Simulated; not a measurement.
# Si3Ni: a scan of the volume

Aim, for Si3Ni: follow energy and moments against volume.

Program: an electronic-structure code. Level of theory: DFT PBEsol, scalar-relativistic, plane waves, PAW. These are calculated values, not measurements.

1 further run of the same task is left out (set aside as unsound or not needed).

### Step 1. The system as given

It takes space group Fm-3m (No. 225, cubic). Conventional cell: a = 5.909 Å, b = 5.909 Å, c = 5.909 Å, α = 90.00°, β = 90.00°, γ = 90.00°. Si (site symmetry -43m) is surrounded by 4 Si at 2.56 Å and 4 Ni at 2.56 Å. Si (site symmetry m-3m) is surrounded by 8 Si at 2.56 Å. Ni (site symmetry m-3m) has 8 Si at 2.56 Å as nearest neighbours.

As a file:

```xyz
4
Lattice="0.0000 2.9546 2.9546 2.9546 0.0000 2.9546 2.9546 2.9546 0.0000" Properties=species:S:1:pos:R:3 pbc="T T T"
Si    1.4773    1.4773    1.4773
Si    4.4319    4.4319    4.4319
Si    2.9546    2.9546    2.9546
Ni    0.0000    0.0000    0.0000
```

This cell was relaxed beforehand with the same method: volume 12.90 Å³/atom, gap on the mesh none (metal).

The structure is invented: a known structure type filled with these elements, not a reported compound.

### Step 2. V/V0 = 1.06, start: large parallel starting moments

File input.yaml:

```yaml
crystal:
  lattice:
    - [0.0, 3.0125769653, 3.0125769653]
    - [3.0125769653, 0.0, 3.0125769653]
    - [3.0125769653, 3.0125769653, 0.0]
  atoms:
    - { symbol: Si, position: [0.25, 0.25, 0.25] }
    - { symbol: Si, position: [0.75, 0.75, 0.75] }
    - { symbol: Si, position: [0.5, 0.5, 0.5] }
    - { symbol: Ni, position: [0.0, 0.0, 0.0], spin: 2.5 }
basis:
  ecutwfc: 420
kpoints:
  mp_grid: { grid: [12, 12, 12] }
hamiltonian:
  xc: pbesol
scf:
  occupations: { method: gaussian, width: 0.1 }
  lower_state_search: "off"
output:
  forces: true
  stress: true
  eigenvalues: true
  populations: true
magnetization:
  spin_polarized: true
```

Command:

```bash
$ dft run input.yaml --threads 1 --pin off --max-ram 2560MiB --backend cpu --events-out ev --progress --plain --runs-dir out
```

The log of the run, shortened:

```text
Warning: RAYON_NUM_THREADS=1 ignored (pool sized by the plan → 1); use --threads N
[...]
Pseudopotentials: kind: paw
Pseudopotential: Si, paw, valence charge 4, recommended cutoff 420 eV (normal), Si.paw
Pseudopotential: Ni, paw, valence charge 18, recommended cutoff 420 eV (normal), Ni.paw
Functional definition: PBEsol
[...]
Crystal: 4 atoms, lattice volume = 54.682 Å³
Basis set: ecut = 420 eV, 1067 PW (Γ), exchange–correlation on 60×60×60 points (8 copies of the dense FFT grid, shifted against one another)
Bands: 21, of which v1, the nominal top of the filled ones, is band 15 counted from 1 (14 counted from 0)
Symmetry: 48 space group operations
Space group: Fm-3m (ITA 225), of the structure as read, at distance tolerance 3.8e-5 Å
Magnetic group: BNS 225.116 (UNI 1618), of the structure as read, at distance tolerance 3.8e-5 Å
k-points: 72 of 1728
[...]
Starting moments: Σ|m| = 2.5 μB on 1 of 4 sites
[...]
SCF iter   1: F=—  HF=-7668.524104 eV  |F-HF|=—  |Δ(HF+E_count)|=         —  Δρ=1.77e-1 (↑6.43e-2 ↓1.77e-1)  dr2=7.10e0  dr2_m=7.19e0  M=0.457 μB ∫|m|=0.590 μB  β_m=0.30  ethr=3.10e-3  ⟨swp⟩=5.6  Hψ=13898  notcnv=0
[...]
spin=Collinear: Kerker preconditioning applied to the charge; magnetization (m = ρ↑ − ρ↓) channel mixes plain (no charge-response kernel on spin).
[...]
spin-set hold released at iteration 10 (site moments contracting): the magnetisation degrees of freedom join the quasi-Newton model from the next iteration; the mixer history was flushed
[...]
SCF iter  20: F=-7668.587923 eV  HF=-7668.587923 eV  |F-HF|=3.12e-10  |Δ(HF+E_count)|=  1.09e-11  Δρ=6.30e-7 (↑6.30e-7 ↓2.33e-7)  dr2=2.90e-10  dr2_m=2.52e-11  M=0.000 μB ∫|m|=0.000 μB  ethr=4.19e-11  ⟨swp⟩=2.0  Hψ=7431  notcnv=0
WARN: the starting moments were not kept: the SCF closed with an absolute magnetisation of 6.3e-6 μB, where they sum to 2.5 μB in size (1 site). That is at most 0.1 of that sum. Measured as dr2_m measures the in/out step, that magnetisation stands 3.3e-11 eV from none, at or under the [...]
SCF converged after 20 iterations
Magnetization: 0.0000 μB (15.0000 up, 15.0000 down)
Absolute magnetization: 0.0000 μB (∫|ρ↑−ρ↓|, with the PAW one-centre terms)
Spin contamination: 0.0000 ħ² per cell (⟨S²⟩ above its minimum at these occupations)
Per-site moments (μB) at R_I (Å): [(4.4554523264317507e-7, 1.076199375407323), (4.455452326808769e-7, 1.0761993754073227), (7.642404968080042e-7, 1.0761993754073227), (3.6047440826673984e-6, 1.0761993754073227)]
Free energy (F): -7668.587923 eV
[...]
E sigma→0 (E₀):  -7668.580429 eV
Entropy (-TS):   -0.014989 eV (-3.747 meV/atom)
Fermi energy:    12.135642 eV
[...]
--- Forces (eV/Å), atoms counted from 1 ---
  atom   1  Si    -0.00000000     0.00000000     0.00000000
  atom   2  Si     0.00000000     0.00000000    -0.00000000
  atom   3  Si     0.00000000    -0.00000000    -0.00000000
  atom   4  Ni    -0.00000000     0.00000000    -0.00000000
[...]
--- Stress (GPa, compression-positive) ---
       -6.596186       0.000000       0.000000
        0.000000      -6.596186       0.000000
        0.000000      -0.000000      -6.596186
  P = ⅓ Tr σ = -6.5962 GPa (-65.962 kbar)
--- Band table (eV; the first three rows and the last of 144) ---
[... band rows left out ...]
[...]
--- Löwdin populations: 4 sites ---
  site symbol       q [e]    m [muB]
     0     Si      4.0327     0.0000
     1     Si      4.0327     0.0000
     2     Si      3.9990     0.0000
     3     Ni     17.4670     0.0000
  spilling = 0.015620 (of n_electrons = 30.000000)
```

Run time: 37 s. Hardware: 1 thread of Intel Xeon at 2.50GHz (Skylake/Cascade Lake), shared host; peak memory 0.45 GiB.

This run gives -1917.1451 eV/atom at zero smearing, pressure -6.60 GPa and no gap on the mesh. The moments have vanished. The log warns that the starting moments were lost.

### Step 3. V/V0 = 1.12, start: large parallel starting moments

input.yaml: that of step 2 with these lines changed.

```diff
@@ -2,5 +2,5 @@
   lattice:
-    - [0.0, 3.0125769653, 3.0125769653]
-    - [3.0125769653, 0.0, 3.0125769653]
-    - [3.0125769653, 3.0125769653, 0.0]
+    - [0.0, 3.0683780706, 3.0683780706]
+    - [3.0683780706, 0.0, 3.0683780706]
+    - [3.0683780706, 3.0683780706, 0.0]
   atoms:
```

Command:

```bash
$ dft run input.yaml --threads 1 --pin off --max-ram 2560MiB --backend cpu --events-out ev --progress --plain --runs-dir out
```

The log of the run, shortened:

```text
Warning: RAYON_NUM_THREADS=1 ignored (pool sized by the plan → 1); use --threads N
[...]
[... 4 set-up lines as earlier in the session ...]
[...]
Crystal: 4 atoms, lattice volume = 57.777 Å³
Basis set: ecut = 420 eV, 1139 PW (Γ), exchange–correlation on 60×60×60 points (8 copies of the dense FFT grid, shifted against one another)
Bands: 21, of which v1, the nominal top of the filled ones, is band 15 counted from 1 (14 counted from 0)
[... 1 set-up line as earlier in the session ...]
Space group: Fm-3m (ITA 225), of the structure as read, at distance tolerance 3.9e-5 Å
Magnetic group: BNS 225.116 (UNI 1618), of the structure as read, at distance tolerance 3.9e-5 Å
k-points: 72 of 1728
[...]
Starting moments: Σ|m| = 2.5 μB on 1 of 4 sites
[...]
WARN: the starting moments were not kept: the SCF closed with an absolute magnetisation of 6.7e-6 μB, where they sum to 2.5 μB in size (1 site). That is at most 0.1 of that sum. Measured as dr2_m measures the in/out step, that magnetisation stands 6.8e-12 eV from none, at or under the [...]
Free energy (F): -7668.412959 eV
[...]
E sigma→0 (E₀):  -7668.405784 eV
Entropy (-TS):   -0.014350 eV (-3.588 meV/atom)
Fermi energy:    11.271453 eV
[...]
--- Forces (eV/Å), atoms counted from 1 ---
  atom   1  Si     0.00000000    -0.00000000     0.00000000
  atom   2  Si     0.00000000     0.00000000     0.00000000
  atom   3  Si     0.00000000    -0.00000000     0.00000000
  atom   4  Ni    -0.00000000    -0.00000000    -0.00000000
[...]
--- Stress (GPa, compression-positive) ---
      -11.259248       0.000000      -0.000000
       -0.000000     -11.259248      -0.000000
        0.000000       0.000000     -11.259248
  P = ⅓ Tr σ = -11.2592 GPa (-112.592 kbar)
--- Band table (eV; the first three rows and the last of 144) ---
  k-point 0 ↑: bands = ["-91.5907", "-52.1485", "-52.1485", "-52.1485", "-2.0391", "7.4130", "7.4130", "7.4130", "7.9476", "9.1308", "9.1308", "9.4117", "9.4117", "9.4117", "10.0809", "11.6630", "11.6630", "11.6630", "13.1057", "13.1057", "13.1057"]
[...]
--- Löwdin populations: 4 sites ---
  site symbol       q [e]    m [muB]
     0     Si      4.0425     0.0000
     1     Si      4.0425     0.0000
     2     Si      4.0004     0.0000
     3     Ni     17.4704     0.0000
  spilling = 0.014806 (of n_electrons = 30.000000)
```

It took 41 s on 1 thread of Intel Xeon at 2.50GHz (Skylake/Cascade Lake), shared host; peak memory 0.45 GiB.

Read-out: -1917.1014 eV/atom at zero smearing, pressure -11.26 GPa and no gap on the mesh. The moments have vanished. The log warns that the starting moments were lost.

### Step 4. V/V0 = 1.2, start: large parallel starting moments

input.yaml: that of step 3 with these lines changed.

```diff
@@ -2,5 +2,5 @@
   lattice:
-    - [0.0, 3.0683780706, 3.0683780706]
-    - [3.0683780706, 0.0, 3.0683780706]
-    - [3.0683780706, 3.0683780706, 0.0]
+    - [0.0, 3.1397611497, 3.1397611497]
+    - [3.1397611497, 0.0, 3.1397611497]
+    - [3.1397611497, 3.1397611497, 0.0]
   atoms:
```

Command:

```bash
$ dft run input.yaml --threads 1 --pin off --max-ram 2560MiB --backend cpu --events-out ev --progress --plain --runs-dir out
```

The log of the run, shortened:

```text
Warning: RAYON_NUM_THREADS=1 ignored (pool sized by the plan → 1); use --threads N
[...]
[... 4 set-up lines as earlier in the session ...]
[...]
Crystal: 4 atoms, lattice volume = 61.904 Å³
Basis set: ecut = 420 eV, 1243 PW (Γ), exchange–correlation on 60×60×60 points (8 copies of the dense FFT grid, shifted against one another)
Bands: 21, of which v1, the nominal top of the filled ones, is band 15 counted from 1 (14 counted from 0)
[... 1 set-up line as earlier in the session ...]
Space group: Fm-3m (ITA 225), of the structure as read, at distance tolerance 4.0e-5 Å
Magnetic group: BNS 225.116 (UNI 1618), of the structure as read, at distance tolerance 4.0e-5 Å
k-points: 72 of 1728
[...]
Starting moments: Σ|m| = 2.5 μB on 1 of 4 sites
[...]
WARN: the starting moments were not kept: the SCF closed with an absolute magnetisation of 1.2e-6 μB, where they sum to 2.5 μB in size (1 site). That is at most 0.1 of that sum. Measured as dr2_m measures the in/out step, that magnetisation stands 1.0e-12 eV from none, at or under the [...]
Free energy (F): -7668.063281 eV
[...]
E sigma→0 (E₀):  -7668.056536 eV
Entropy (-TS):   -0.013490 eV (-3.373 meV/atom)
Fermi energy:    10.241056 eV
[...]
--- Forces (eV/Å), atoms counted from 1 ---
  atom   1  Si    -0.00000000    -0.00000000    -0.00000000
  atom   2  Si    -0.00000000    -0.00000000     0.00000000
  atom   3  Si     0.00000000    -0.00000000    -0.00000000
  atom   4  Ni    -0.00000000     0.00000000    -0.00000000
[...]
--- Stress (GPa, compression-positive) ---
      -15.571523      -0.000000      -0.000000
        0.000000     -15.571523       0.000000
        0.000000       0.000000     -15.571523
  P = ⅓ Tr σ = -15.5715 GPa (-155.715 kbar)
--- Band table (eV; the first three rows and the last of 144) ---
  k-point 0 ↑: bands = ["-92.4416", "-52.9989", "-52.9989", "-52.9989", "-2.4650", "6.6787", "6.7387", "6.7387", "6.7387", "8.3628", "8.3628", "8.5926", "8.5926", "8.5926", "8.6636", "10.6603", "10.6603", "10.6603", "12.0743", "12.0743", "12.0743"]
[...]
--- Löwdin populations: 4 sites ---
  site symbol       q [e]    m [muB]
     0     Si      4.0545     0.0000
     1     Si      4.0545     0.0000
     2     Si      4.0014     0.0000
     3     Ni     17.4750     0.0000
  spilling = 0.013819 (of n_electrons = 30.000000)
```

It took 46 s on 1 thread of Intel Xeon at 2.50GHz (Skylake/Cascade Lake), shared host; peak memory 0.45 GiB.

This run gives -1917.0141 eV/atom at zero smearing, pressure -15.57 GPa and no gap on the mesh. The moments have vanished. The log warns that the starting moments were lost.

### Step 5. V/V0 = 1.3, start: large parallel starting moments

input.yaml: that of step 4 with these lines changed.

```diff
@@ -2,5 +2,5 @@
   lattice:
-    - [0.0, 3.1397611497, 3.1397611497]
-    - [3.1397611497, 0.0, 3.1397611497]
-    - [3.1397611497, 3.1397611497, 0.0]
+    - [0.0, 3.2246603685, 3.2246603685]
+    - [3.2246603685, 0.0, 3.2246603685]
+    - [3.2246603685, 3.2246603685, 0.0]
   atoms:
```

Command:

```bash
$ dft run input.yaml --threads 1 --pin off --max-ram 2560MiB --backend cpu --events-out ev --progress --plain --runs-dir out
```

The log of the run, shortened:

```text
Warning: RAYON_NUM_THREADS=1 ignored (pool sized by the plan → 1); use --threads N
[...]
[... 4 set-up lines as earlier in the session ...]
[...]
Crystal: 4 atoms, lattice volume = 67.063 Å³
Basis set: ecut = 420 eV, 1363 PW (Γ), exchange–correlation on 64×64×64 points (8 copies of the dense FFT grid, shifted against one another)
Bands: 21, of which v1, the nominal top of the filled ones, is band 15 counted from 1 (14 counted from 0)
[... 1 set-up line as earlier in the session ...]
Space group: Fm-3m (ITA 225), of the structure as read, at distance tolerance 4.1e-5 Å
Magnetic group: BNS 225.116 (UNI 1618), of the structure as read, at distance tolerance 4.1e-5 Å
k-points: 72 of 1728
[...]
Starting moments: Σ|m| = 2.5 μB on 1 of 4 sites
[...]
WARN: the starting moments were not kept: the SCF closed with an absolute magnetisation of 5.0e-6 μB, where they sum to 2.5 μB in size (1 site). That is at most 0.1 of that sum. Measured as dr2_m measures the in/out step, that magnetisation stands 2.2e-11 eV from none, at or under the [...]
Free energy (F): -7667.505799 eV
[...]
E sigma→0 (E₀):  -7667.498718 eV
Entropy (-TS):   -0.014164 eV (-3.541 meV/atom)
Fermi energy:    9.115296 eV
[...]
--- Forces (eV/Å), atoms counted from 1 ---
  atom   1  Si     0.00000000     0.00000000     0.00000000
  atom   2  Si     0.00000000     0.00000000    -0.00000000
  atom   3  Si     0.00000000    -0.00000000     0.00000000
  atom   4  Ni    -0.00000000     0.00000000     0.00000000
[...]
--- Stress (GPa, compression-positive) ---
      -18.720269      -0.000000      -0.000000
       -0.000000     -18.720269       0.000000
       -0.000000       0.000000     -18.720269
  P = ⅓ Tr σ = -18.7203 GPa (-187.203 kbar)
--- Band table (eV; the first three rows and the last of 144) ---
  k-point 0 ↑: bands = ["-93.3707", "-53.9288", "-53.9288", "-53.9288", "-2.9238", "5.3067", "6.0013", "6.0013", "6.0013", "7.1252", "7.5142", "7.5142", "7.7006", "7.7006", "7.7006", "9.5687", "9.5687", "9.5687", "10.9558", "10.9558", "10.9558"]
[...]
--- Löwdin populations: 4 sites ---
  site symbol       q [e]    m [muB]
     0     Si      4.0675    -0.0000
     1     Si      4.0675    -0.0000
     2     Si      4.0026     0.0000
     3     Ni     17.4820     0.0000
  spilling = 0.012678 (of n_electrons = 30.000000)
```

Wall time 51 s (1 thread of Intel Xeon at 2.50GHz (Skylake/Cascade Lake), shared host); peak memory 0.47 GiB.

Read-out: -1916.8747 eV/atom at zero smearing, pressure -18.72 GPa and no gap on the mesh. The moments have vanished. The log warns that the starting moments were lost.

### Step 6. Summary: the volume

The cell is scaled evenly at fixed fractional positions; V0 is the volume of the base cell. Start: large parallel starting moments.

```tsv
V/V0	energy above the lowest (meV/atom)	pressure (GPa)
1.06	0.00	-6.6
1.12	43.7	-11.3
1.20	131	-15.6
1.30	270	-18.7
```

### Step 7. Results

```
                                             quantity        value
lowest point, start “large parallel starting moments”  V/V0 = 1.06
```

In words: For the start “large parallel starting moments” the lowest point lies at V/V0 = 1.06, the smallest volume tried; all points are expanded cells, and the minimum lies below them. From this start no run keeps a moment; that shows where this start leads, and other orders were not tried at these volumes.
